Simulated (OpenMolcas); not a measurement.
# A workflow on C5H8O2 (delta-valerolactone)

Aim: a single-point energy (singlet C5H8O2, HF/ANO-XS-MB), then a single-point energy (singlet C5H8O2, CASSCF(10,10)/ANO-XS-VDZ), then a single-point energy (singlet C5H8O2, CASPT2(10,10)/ANO-XS-VDZ), then a single-point energy (triplet C5H8O2, CASPT2(10,10)/ANO-XS-VDZ) of C5H8O2. 

The results are computed with OpenMolcas 26.06.

**1. The structure to begin with**

C5H8O2: 15 atoms, total charge 0, spin state singlet. As SMILES, `O=C1CCCCO1`. The shape is that of a GFN2-xTB optimisation. This is one conformer, not always the lowest.

Bond lengths: O1–C2 1.202 Å, C2–C3 1.519 Å, C3–C4 1.524 Å, C4–C5 1.524 Å, C5–C6 1.521 Å, C2–O7 1.337 Å, C6–O7 1.422 Å, C3–H8 1.091 Å, C3–H9 1.095 Å, C4–H10 1.091 Å, C4–H11 1.092 Å, C5–H12 1.092 Å, C5–H13 1.090 Å, C6–H14 1.094 Å, C6–H15 1.098 Å. Some angles: O1–C2–C3 121.5°, O1–C2–O7 118.7°, C3–C2–O7 119.7°, C2–C3–C4 114.6°, C3–C4–C5 108.2°, C4–C5–C6 107.8°, C5–C6–O7 113.9°, C2–O7–C6 123.1°, C2–C3–H8 107.4°, C2–C3–H9 105.5°.

**2. A single-point energy at HF/ANO-XS-MB (DKH2) (run 1)**

The input, step1.input:

```
&gateway
  coord
  15
  bohr
  O     -3.10737115    -3.90309703     2.05150558
  C     -1.92415693    -2.18386200     1.15471715
  C      0.94635595    -2.15024377     1.20500276
  C      2.15634758    -0.25004856    -0.58813946
  C      0.73880733     2.24380411    -0.34321206
  C     -1.98638562     1.78890924    -1.13219161
  O     -3.18388616    -0.21314221     0.20027317
  H      1.59279346    -4.07254877     0.83750772
  H      1.46089058    -1.70186845     3.15748669
  H      4.15216293    -0.01587370    -0.12740534
  H      2.02939578    -0.92772325    -2.53391486
  H      0.80689416     2.90165557     1.61095373
  H      1.55460209     3.69794836    -1.55201317
  H     -3.16721878     3.44912812    -0.78544577
  H     -2.06923121     1.33696234    -3.15510563
  basis=ANO-XS-MB
  group=NoSym

&seward
  relativistic=R02E00

&scf
  prorbitals=1 1
```

On the command line:

```console
export MOLCAS_MEM=1860
pymolcas step1.input > step1.log
```

Standard output:

```text
--- Start Module: gateway ---
[...]
--- Stop Module: gateway /rc=_RC_ALL_IS_WELL_ ---
--- Start Module: seward ---
[...]
      Basis functions           43
--- Stop Module: seward /rc=_RC_ALL_IS_WELL_ ---
[...]
--- Start Module: scf ---
[...]
       Convergence after  12 Iterations
[...]
::    Total SCF energy                               -343.1049999983
[...]
      Total spin, S                                     0.0000000000
[...]
      Total electronic charge=   54.000000
      Total            charge=   -0.000000
[...]
      Dipole Moment (debye):
      Origin of the operator (angstrom)=   -0.5027   -0.3583    0.1957
                   X=  4.0398E+00               Y=  3.1442E+00               Z= -1.7463E+00           Total=  5.4088E+00
      Quadrupole Moment (debye*angstrom):
[...]
--- Stop Module: scf /rc=_RC_ALL_IS_WELL_ ---
[...]
```

It took 2.5 s on 1 thread of Arm Neoverse V1, shared host; peak memory 0.38 GiB.

**3. A single-point energy at CASSCF(10,10)/ANO-XS-VDZ (DKH2, RICD fitting) (run 2)**

The input, step2.inp:

```
&GATEWAY
COORD
15
bohr
O     -3.10737115    -3.90309703     2.05150558
C     -1.92415693    -2.18386200     1.15471715
C      0.94635595    -2.15024377     1.20500276
C      2.15634758    -0.25004856    -0.58813946
C      0.73880733     2.24380411    -0.34321206
C     -1.98638562     1.78890924    -1.13219161
O     -3.18388616    -0.21314221     0.20027317
H      1.59279346    -4.07254877     0.83750772
H      1.46089058    -1.70186845     3.15748669
H      4.15216293    -0.01587370    -0.12740534
H      2.02939578    -0.92772325    -2.53391486
H      0.80689416     2.90165557     1.61095373
H      1.55460209     3.69794836    -1.55201317
H     -3.16721878     3.44912812    -0.78544577
H     -2.06923121     1.33696234    -3.15510563
BASIS=ANO-XS-MB
GROUP=NoSym
&SEWARD
RELATIVISTIC=R02E00
&RASSCF
FILEORB=$CurrDir/step1.ScfOrb
SPIN=1
NACTEL=10 0 0
INACTIVE=22
RAS2=10
ORBLISTING=Nothing
>>> COPY $Project.RunFile RUNFIL1
>>> COPY $Project.RasOrb INPORB
&GATEWAY
COORD
15
bohr
O     -3.10737115    -3.90309703     2.05150558
C     -1.92415693    -2.18386200     1.15471715
C      0.94635595    -2.15024377     1.20500276
C      2.15634758    -0.25004856    -0.58813946
C      0.73880733     2.24380411    -0.34321206
C     -1.98638562     1.78890924    -1.13219161
O     -3.18388616    -0.21314221     0.20027317
H      1.59279346    -4.07254877     0.83750772
H      1.46089058    -1.70186845     3.15748669
H      4.15216293    -0.01587370    -0.12740534
H      2.02939578    -0.92772325    -2.53391486
H      0.80689416     2.90165557     1.61095373
H      1.55460209     3.69794836    -1.55201317
H     -3.16721878     3.44912812    -0.78544577
H     -2.06923121     1.33696234    -3.15510563
BASIS=ANO-XS-VDZ
GROUP=NoSym
RICD
&SEWARD
RELATIVISTIC=R02E00
>>> COPY $Project.RunFile RUNFIL2
&EXPBAS
&RASSCF
FILEORB=$Project.ExpOrb
SPIN=1
NACTEL=10 0 0
INACTIVE=22
RAS2=10
ORBLISTING=Nothing
ORBAPPEAR=Compact
```

On the command line:

```console
export MOLCAS_MEM=1860
pymolcas step2.inp > step2.log
```

Standard output:

```text
--- Start Module: gateway ---
[...]
--- Stop Module: gateway /rc=_RC_ALL_IS_WELL_ ---
[...]
      Basis functions           43
[...]
      Number of active orbitals                 10
[...]
      Spin quantum number                      0.0
[...]
      Active orbitals                           10
[...]
      Number of CSFs                         19404
[...]
      Number of root(s) required                 1
[...]
      Convergence after 32 iterations
[...]
      printout of CI-coefficients larger than  0.05 for root  1
      energy=    -343.204955
      conf/sym  1111111111     Coeff  Weight
             1  2222200000  -0.96477 0.93077
            27  2222020000   0.17533 0.03074
      Natural orbitals and occupation numbers for root  1
      sym 1:   1.982180   1.984926   1.980193   1.986337   1.924417   0.075208   0.013019   0.019515   0.017372   0.016833
      ************************************************************************************************************************
      *                                                    Final results                                                     *
[...]
::    RASSCF root number  1 Total energy:   -343.20495544
[...]
      Basis functions           79
[...]
--- Start Module: expbas ---
[...]
--- Stop Module: expbas /rc=_RC_ALL_IS_WELL_ ---
--- Start Module: rasscf ---
[...]
      Convergence after 15 iterations
[...]
      Natural orbitals and occupation numbers for root  1
      sym 1:   1.980039   1.983375   1.977594   1.982901   1.938054   0.061978   0.016085   0.022834   0.018675   0.018465
      ************************************************************************************************************************
      *                                                    Final results                                                     *
[...]
::    RASSCF root number  1 Total energy:   -343.86718436
[...]
      Total electronic charge=   54.000000
      Total            charge=   -0.000000
[...]
      Dipole Moment (debye):
      Origin of the operator (angstrom)=   -0.5027   -0.3583    0.1957
                   X=  3.9261E+00               Y=  3.0216E+00               Z= -1.6721E+00           Total=  5.2288E+00
      Quadrupole Moment (debye*angstrom):
[...]
--- Stop Module: rasscf /rc=_RC_ALL_IS_WELL_ ---
[...]
```

It took 17 s on 1 thread of Arm Neoverse V1, shared host; peak memory 0.38 GiB.

Run 3 isn't shown in full; the table further down has it.

**4. The triplet: the energy at CASPT2(10,10)/ANO-XS-VDZ (DKH2, RICD fitting, ipea shift 0.25 Eh, pt2 variant SS) (run 4)**

The input, step4.inp:

```
* C5H8O2 CASPT2

&GATEWAY
 Coord
 15
 angstrom
 O       -1.644350      -2.065430       1.085610
 C       -1.018220      -1.155650       0.611050
 C        0.500790      -1.137860       0.637660
 C        1.141090      -0.132320      -0.311230
 C        0.390960       1.187370      -0.181620
 C       -1.051150       0.946650      -0.599130
 O       -1.684840      -0.112790       0.105980
 H        0.842870      -2.155100       0.443190
 H        0.773070      -0.900590       1.670870
 H        2.197230      -0.008400      -0.067420
 H        1.073910      -0.490930      -1.340890
 H        0.426990       1.535490       0.852480
 H        0.822660       1.956870      -0.821290
 H       -1.676020       1.825200      -0.415640
 H       -1.094990       0.707490      -1.669610
 Basis=ANO-XS-VDZ
 Group=NoSym
 RICD

&SEWARD
 Relativistic=R02E00

&RASSCF
 FileOrb=$CurrDir/step2.RasOrb
 Spin=3
 Nactel=10 0 0
 Inactive=22
 Ras2=10
 OrbListing=Nothing
 OrbAppear=Compact

&CASPT2
 Imaginary=0.2
```

On the command line:

```console
export MOLCAS_MEM=1860
pymolcas step4.inp > step4.log
```

Standard output:

```text
--- Start Module: gateway ---
[...]
--- Stop Module: gateway /rc=_RC_ALL_IS_WELL_ ---
[...]
      Basis functions           79
[...]
--- Start Module: rasscf ---
[...]
      Number of active orbitals                 10
[...]
      Spin quantum number                      1.0
[...]
      Active orbitals                           10
[...]
      Number of CSFs                         29700
[...]
      Number of root(s) required                 1
[...]
      Convergence after 35 iterations
[...]
      printout of CI-coefficients larger than  0.05 for root  1
      energy=    -343.665905
      conf/sym  1111111111     Coeff  Weight
             1  2222uu0000   0.98217 0.96467
           647  2220uu0020  -0.05650 0.00319
           827  2202uu2000  -0.05481 0.00300
          1067  ud22uu0u0d   0.05014 0.00251
          1122  0222uu0002  -0.05737 0.00329
      Natural orbitals and occupation numbers for root  1
      sym 1:   1.979577   1.983185   1.987521   1.981138   1.000368   0.999974   0.011816   0.018239   0.019542   0.018639
      ************************************************************************************************************************
      *                                                    Final results                                                     *
[...]
::    RASSCF root number  1 Total energy:   -343.66590525
[...]
      Total electronic charge=   54.000000
      Total            charge=   -0.000000
[...]
      Dipole Moment (debye):
      Origin of the operator (angstrom)=   -0.5027   -0.3583    0.1957
                   X=  2.7451E+00               Y=  1.8843E+00               Z= -1.0633E+00           Total=  3.4952E+00
      Quadrupole Moment (debye*angstrom):
[...]
--- Stop Module: rasscf /rc=_RC_ALL_IS_WELL_ ---
[...]
--- Start Module: caspt2 ---
[...]
      E2 (Variational):          -0.5434365030
      Total energy:            -344.2093417566
[...]
      Reference weight:           0.83583
[...]
::    CASPT2 Root  1     Total energy:   -344.20934176
[...]
--- Stop Module: caspt2 /rc=_RC_ALL_IS_WELL_ ---
[...]
```

Run time: 26 s. Hardware: 1 thread of Arm Neoverse V1, shared host; peak memory 0.083 GiB.

**5. Overview of the runs**

```tsv
run	level	integral approximation	active rule	partner	energy (Eh)	dipole moment (D) of the reference	wall time
1	HF/ANO-XS-MB (DKH2)	none	–	base	-343.105000	5.41	2.5 s
2	CASSCF(10,10)/ANO-XS-VDZ (DKH2, RICD fitting)	RICD	frontier window	base	-343.867184	5.23	17 s
3	CASPT2(10,10)/ANO-XS-VDZ (DKH2, RICD fitting, ipea shift 0.25 Eh, pt2 variant SS)	RICD	frontier window	base	-344.405583	5.23	14 s
4	CASPT2(10,10)/ANO-XS-VDZ (DKH2, RICD fitting, ipea shift 0.25 Eh, pt2 variant SS)	RICD	frontier window	triplet	-344.209342	3.50	26 s
```

**6. Results**

```
                                        quantity          value
                           triplet: total energy  -344.20934 Eh
         triplet: dipole moment (CASSCF density)         3.50 D
vertical energy of the triplet above the singlet       5.340 eV
```

**Reading.** At this shape the triplet lies 5.34 eV (123 kcal/mol) above the singlet. In run 1 the basis is minimal, so the values are rough. All runs together took 60 s, the longest 26 s.
